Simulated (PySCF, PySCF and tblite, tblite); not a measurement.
# C₅H₁₃NSi: a path driven as ring inversion, and NMR exchange, part 3 of 3

PySCF and tblite. Atoms count from 0. Earlier steps stand in the parts before.

### 16 Single-point energy, minimum 2: PBE0/pcSseg-1 in chloroform

Job settings and geometry (Å):

```
{"job": {"kind": "sp", "xc": "PBE0", "basis": "pcSseg-1", "solvent": "chloroform", "pop": false}, "charge": 0, "multiplicity": 1}
C      1.931839    -1.181441     0.325845
N      1.026685    -0.367733    -0.453543
C      0.902399     0.956326     0.139433
C     -0.280100     1.761511    -0.389994
Si    -1.884825     0.948752     0.233803
C     -1.356266    -0.878992     0.235021
C     -0.218875    -1.038652    -0.785180
H      1.560976    -1.398616     1.341116
H      2.882810    -0.656489     0.419424
H      2.109589    -2.123659    -0.190674
H      0.811961     0.889342     1.240475
H      1.843120     1.480430    -0.073804
H     -0.180876     2.788557    -0.039371
H     -0.233946     1.794893    -1.477962
H     -2.999094     1.193022    -0.687586
H     -2.214983     1.408139     1.588398
H     -2.171717    -1.545897    -0.042407
H     -1.009675    -1.201927     1.217726
H      0.014536    -2.097292    -0.928089
H     -0.559003    -0.652417    -1.753157
```

Standard output:

```text
coarse grid: 16176 points
cycle   1  E = -542.0285541700  dE =  6.533e-01  |g| = 4.233e-01  |ddm| = 3.881e+00
cycle   2  E = -542.0165987932  dE =  1.196e-02  |g| = 4.787e-01  |ddm| = 8.767e-01
cycle   3  E = -542.0760515464  dE = -5.945e-02  |g| = 5.243e-02  |ddm| = 4.957e-01
cycle   4  E = -542.0765766925  dE = -5.251e-04  |g| = 1.958e-02  |ddm| = 5.967e-02
cycle   5  E = -542.0766531777  dE = -7.649e-05  |g| = 6.409e-03  |ddm| = 2.037e-02
cycle   6  E = -542.0766615219  dE = -8.344e-06  |g| = 1.403e-03  |ddm| = 6.307e-03
final grid: 148800 points
cycle   7  E = -542.1180301881  dE = -5.011e-05  |g| = 9.514e-03  |ddm| = 3.339e-02
cycle   8  E = -542.1180189702  dE =  1.122e-05  |g| = 1.160e-02  |ddm| = 1.884e-02
cycle   9  E = -542.1180535951  dE = -3.462e-05  |g| = 6.731e-04  |ddm| = 1.049e-02
cycle  10  E = -542.1180536850  dE = -8.990e-08  |g| = 2.197e-04  |ddm| = 7.353e-04
cycle  11  E = -542.1180536958  dE = -1.080e-08  |g| = 4.623e-05  |ddm| = 1.808e-04
cycle  12  E = -542.1180536962  dE = -4.370e-10  |g| = 1.211e-05  |ddm| = 5.298e-05
converged SCF energy = -542.1180536962
```

It took 14 s on 1 thread of Arm Neoverse V1, shared host; peak memory 0.72 GiB.

Key values: HOMO -5.82 eV, LUMO 1.15 eV; dipole 0.66 D.

**Single-point energy, minimum 3: PBE0/pcSseg-1 in chloroform**

Job settings and geometry (Å):

```
{"job": {"kind": "sp", "xc": "PBE0", "basis": "pcSseg-1", "solvent": "chloroform", "pop": false}, "charge": 0, "multiplicity": 1}
C      1.893968    -0.934371    -0.791786
N      0.656703    -0.340087    -0.337377
C      0.850161     0.751075     0.614846
C     -0.163109     1.849031     0.293046
Si    -1.647653     0.959101    -0.497823
C     -1.630806    -0.699708     0.429504
C     -0.274517    -1.342534     0.153450
H      2.450148    -1.435712     0.016277
H      2.528094    -0.161803    -1.225135
H      1.674540    -1.671623    -1.564284
H      0.720829     0.395382     1.647510
H      1.871899     1.128794     0.527755
H     -0.433576     2.403067     1.190457
H      0.271867     2.565281    -0.401360
H     -1.509964     0.787443    -1.943596
H     -2.898000     1.678210    -0.205026
H     -2.435417    -1.367627     0.131522
H     -1.756994    -0.516805     1.496776
H      0.119930    -1.857766     1.049358
H     -0.379721    -2.089749    -0.637683
```

Standard output:

```text
coarse grid: 16176 points
cycle   1  E = -542.0313301791  dE =  6.814e-01  |g| = 4.246e-01  |ddm| = 3.889e+00
cycle   2  E = -542.0176065741  dE =  1.372e-02  |g| = 4.860e-01  |ddm| = 9.112e-01
cycle   3  E = -542.0791344806  dE = -6.153e-02  |g| = 5.290e-02  |ddm| = 5.296e-01
cycle   4  E = -542.0796162207  dE = -4.817e-04  |g| = 2.604e-02  |ddm| = 7.070e-02
cycle   5  E = -542.0797529309  dE = -1.367e-04  |g| = 5.818e-03  |ddm| = 2.668e-02
cycle   6  E = -542.0797590631  dE = -6.132e-06  |g| = 1.968e-03  |ddm| = 7.107e-03
final grid: 148800 points
cycle   7  E = -542.1204603225  dE = -4.029e-05  |g| = 9.172e-03  |ddm| = 3.042e-02
cycle   8  E = -542.1204496307  dE =  1.069e-05  |g| = 1.123e-02  |ddm| = 1.885e-02
cycle   9  E = -542.1204821129  dE = -3.248e-05  |g| = 6.612e-04  |ddm| = 1.046e-02
cycle  10  E = -542.1204821979  dE = -8.499e-08  |g| = 2.358e-04  |ddm| = 7.405e-04
cycle  11  E = -542.1204822092  dE = -1.134e-08  |g| = 5.244e-05  |ddm| = 1.931e-04
cycle  12  E = -542.1204822096  dE = -4.081e-10  |g| = 2.616e-05  |ddm| = 8.345e-05
converged SCF energy = -542.1204822096
```

Wall time 15 s (1 thread of Arm Neoverse V1, shared host); peak memory 0.73 GiB.

Key values: HOMO -6.20 eV, LUMO 1.30 eV; dipole 1.80 D.

### 17 Single-point energy, saddle of leg 4: PBE0/pcSseg-1 in chloroform

Job settings and geometry (Å):

```
{"job": {"kind": "sp", "xc": "PBE0", "basis": "pcSseg-1", "solvent": "chloroform", "pop": false}, "charge": 0, "multiplicity": 1}
C      1.953701    -1.054561    -0.688247
N      0.716501    -0.384910    -0.346274
C      0.937684     0.792833     0.481784
C     -0.121202     1.859069     0.208546
Si    -1.787840     1.057158    -0.237381
C     -1.680682    -0.812779     0.105387
C     -0.236771    -1.294103     0.270624
H      2.485678    -1.453824     0.190349
H      2.610324    -0.353485    -1.202319
H      1.738982    -1.880074    -1.366364
H      0.930254     0.522170     1.552229
H      1.929265     1.195980     0.258847
H     -0.203731     2.519762     1.070715
H      0.205389     2.477759    -0.626536
H     -2.087199     1.286936    -1.656275
H     -2.863918     1.643367     0.579479
H     -2.142044    -1.341609    -0.727874
H     -2.254747    -1.082200     0.991326
H     -0.005700    -1.424322     1.344172
H     -0.123944    -2.273168    -0.202189
```

Standard output:

```text
coarse grid: 16176 points
cycle   1  E = -542.0327146220  dE =  6.448e-01  |g| = 4.194e-01  |ddm| = 3.872e+00
cycle   2  E = -542.0217182140  dE =  1.100e-02  |g| = 4.712e-01  |ddm| = 8.725e-01
cycle   3  E = -542.0794103605  dE = -5.769e-02  |g| = 5.087e-02  |ddm| = 4.972e-01
cycle   4  E = -542.0798514158  dE = -4.411e-04  |g| = 2.559e-02  |ddm| = 6.454e-02
cycle   5  E = -542.0799838727  dE = -1.325e-04  |g| = 5.480e-03  |ddm| = 2.539e-02
cycle   6  E = -542.0799893756  dE = -5.503e-06  |g| = 1.851e-03  |ddm| = 6.344e-03
final grid: 148800 points
cycle   7  E = -542.1198094930  dE = -3.385e-05  |g| = 8.765e-03  |ddm| = 2.726e-02
cycle   8  E = -542.1198002129  dE =  9.280e-06  |g| = 1.063e-02  |ddm| = 1.749e-02
cycle   9  E = -542.1198294935  dE = -2.928e-05  |g| = 5.914e-04  |ddm| = 9.763e-03
cycle  10  E = -542.1198295603  dE = -6.677e-08  |g| = 2.063e-04  |ddm| = 5.982e-04
cycle  11  E = -542.1198295689  dE = -8.662e-09  |g| = 4.770e-05  |ddm| = 1.793e-04
cycle  12  E = -542.1198295693  dE = -3.470e-10  |g| = 2.157e-05  |ddm| = 6.186e-05
converged SCF energy = -542.1198295693
```

It took 14 s on 1 thread of Arm Neoverse V1, shared host; peak memory 0.73 GiB.

This run: HOMO -6.20 eV, LUMO 1.09 eV; dipole 1.64 D.

### 18 Kinetics and line shapes

Job settings and geometry (Å):

```
{"job": {"smiles": "CN1CC[SiH2]CC1", "charge": 0, "mult": 1, "motion": "ring", "what": "6-membered ring", "atoms": [1, 2, 3, 4, 5, 6], "ring": [1, 2, 3, 4, 5, 6], "study": "path", "level": {"kind": "nmr", "xc": "PBE0", "basis": "pcSseg-1", "solvent": "chloroform"}, "fields": [80, 300, 400], "first": 2, "seed": 864, "kind": "path"}, "charge": 0, "multiplicity": 1}
C      1.661689    -0.826402     0.780876
N      1.088251    -0.419281    -0.481643
C      0.908381     1.010329    -0.611094
C     -0.121347     1.652105     0.334369
Si    -1.797180     0.770004     0.172154
C     -1.314655    -1.060636     0.002246
C     -0.063336    -1.198188    -0.881766
H      1.014155    -0.649645     1.651024
H      2.594223    -0.282339     0.931778
H      1.888376    -1.891670     0.733456
H      1.889510     1.473301    -0.457282
H      0.610744     1.203315    -1.646603
H      0.249462     1.594817     1.358893
H     -0.198688     2.711849     0.091874
H     -2.479281     1.219513    -1.049073
H     -2.644917     0.999113     1.347611
H     -2.117068    -1.649400    -0.441899
H     -1.112312    -1.501119     0.979727
H      0.252748    -2.246818    -0.913493
H     -0.313904    -0.898170    -1.904190
```

Standard output:

```text
stationary points (kcal/mol above the start)
  n  kind          group   xTB      DFT    lowest mode
  0  minimum      Cs       0.00     0.00      92.0
  1  intermediate C1       4.03     5.05     -11.4
  2  saddle       C1       4.66     5.83     -63.2
  3  intermediate C1       3.93     4.25      67.7
  4  saddle       C1       5.53     5.77     -77.9
  5  intermediate C1       2.59     2.76      71.6
  6  saddle       C1       4.45     3.48     -96.3
  7  minimum      Cs       1.08    -0.73      90.5

GFN2-xTB energies: T/K, barrier G, reaction G (kcal/mol), k forward, k back (1/s)
 150.00     5.22     0.76   1.34e+05   1.73e+06
 200.00     5.29     0.74   1.07e+07   6.87e+07
 250.00     5.37     0.71   1.46e+08   6.13e+08
 298.15     5.45     0.69   7.84e+08   2.49e+09
 350.00     5.56     0.66   2.83e+09   7.29e+09
 400.00     5.67     0.63    7.1e+09   1.57e+10
 500.00     5.92     0.58   2.55e+10   4.56e+10

PBE0/pcSseg-1 + D3(BJ), IEF-PCM chloroform energies: T/K, barrier G, reaction G (kcal/mol), k forward, k back (1/s)
 150.00     5.76    -1.04   1.85e+04        558
 200.00     5.85    -1.07   2.33e+06   1.59e+05
 250.00     5.96    -1.09    4.3e+07   4.75e+06
 298.15     6.08    -1.12   2.86e+08    4.3e+07
 350.00     6.21    -1.15   1.23e+09   2.35e+08
 400.00     6.35    -1.18   3.51e+09   7.97e+08
 500.00     6.66    -1.23   1.52e+10   4.42e+09
```

Barriers by level (kcal/mol; entropies in cal/(mol K)). Zero-point and thermal terms come from xTB in every row. ΔG‡ leaves symmetry out; the rate counts equivalent paths (a factor of 1 or 2) and all 3 saddles; effective ΔG‡, where given, is the barrier that would give that rate by Eyring's equation alone:

| level | ΔE‡ | with zero-point | ΔH‡ | ΔS‡ | ΔG‡ (298 K) | ΔE of reaction | k at 298 K (1/s) | effective ΔG‡ |
| --- | --- | --- | --- | --- | --- | --- | --- | --- |
| GFN2-xTB | 5.53 | 5.12 | 4.74 | -2.4 | 5.45 | 1.08 | 7.8e+08 | 5.32 |
| PBE0/pcSseg-1 + D3(BJ), IEF-PCM chloroform | 5.83 | 5.62 | 5.17 | -3.0 | 6.08 | -0.73 | 2.9e+08 | 5.92 |

Sites that the driver pairs across this motion, and where their lines would merge (no couplings; faster rotations or exchange between molecules can average them sooner):

| nucleus | sites: shielding (ppm) | proton frequency (MHz) | spread (Hz) | coalescence (K) | lines at 298 K |
| --- | --- | --- | --- | --- | --- |
| $^{13}$C | C0: 148.1; C0 (end): 136.9 | 400 | 1128 | not given | – |
| $^{13}$C | C3, C5: 186.1; C3, C5 (end): 175.6 | 400 | 1060 | not given | – |
| $^{15}$N | N1: 232.1; N1 (end): 208.4 | 400 | 964 | not given | – |
| $^{1}$H | H10, H18: 28.38; H10, H18 (end): 29.57 | 400 | 478 | not given | – |
| $^{13}$C | C2, C6: 133.0; C2, C6 (end): 128.3 | 400 | 467 | not given | – |
| $^{1}$H | H13, H16: 31.48; H13, H16 (end): 30.63 | 400 | 341 | not given | – |
| $^{1}$H | H12, H17: 30.42; H12, H17 (end): 30.89 | 400 | 191 | not given | – |
| $^{1}$H | H15: 27.54; H15 (end): 27.76 | 400 | 88 | not given | – |

A dash: the driver gave no coalescence for this row (it judged the minor form too scarce).

Rows that set an atom against itself at the end compare its shielding in the two forms.

### 19 What came out

The summary covers parts 1 to 3.

| quantity | value |
| --- | --- |
| barrier (PBE0/pcSseg-1 + D3(BJ), IEF-PCM chloroform) | ΔE‡ 5.8, ΔG‡(298 K) 6.1 kcal/mol |
| barrier (GFN2-xTB) | ΔE‡ 5.5 kcal/mol |
| rate at 298 K | 2.9e+08 s⁻¹ |
| end of the path | -0.7 kcal/mol from the start |

In words: DFT puts the top 5.8 kcal/mol above the start (xTB: 5.5); the rate from the DFT barrier is 2.9e+08 s⁻¹ at 298 K. An error of 1.4 kcal/mol changes that rate tenfold. Low legs of the path were not refined.
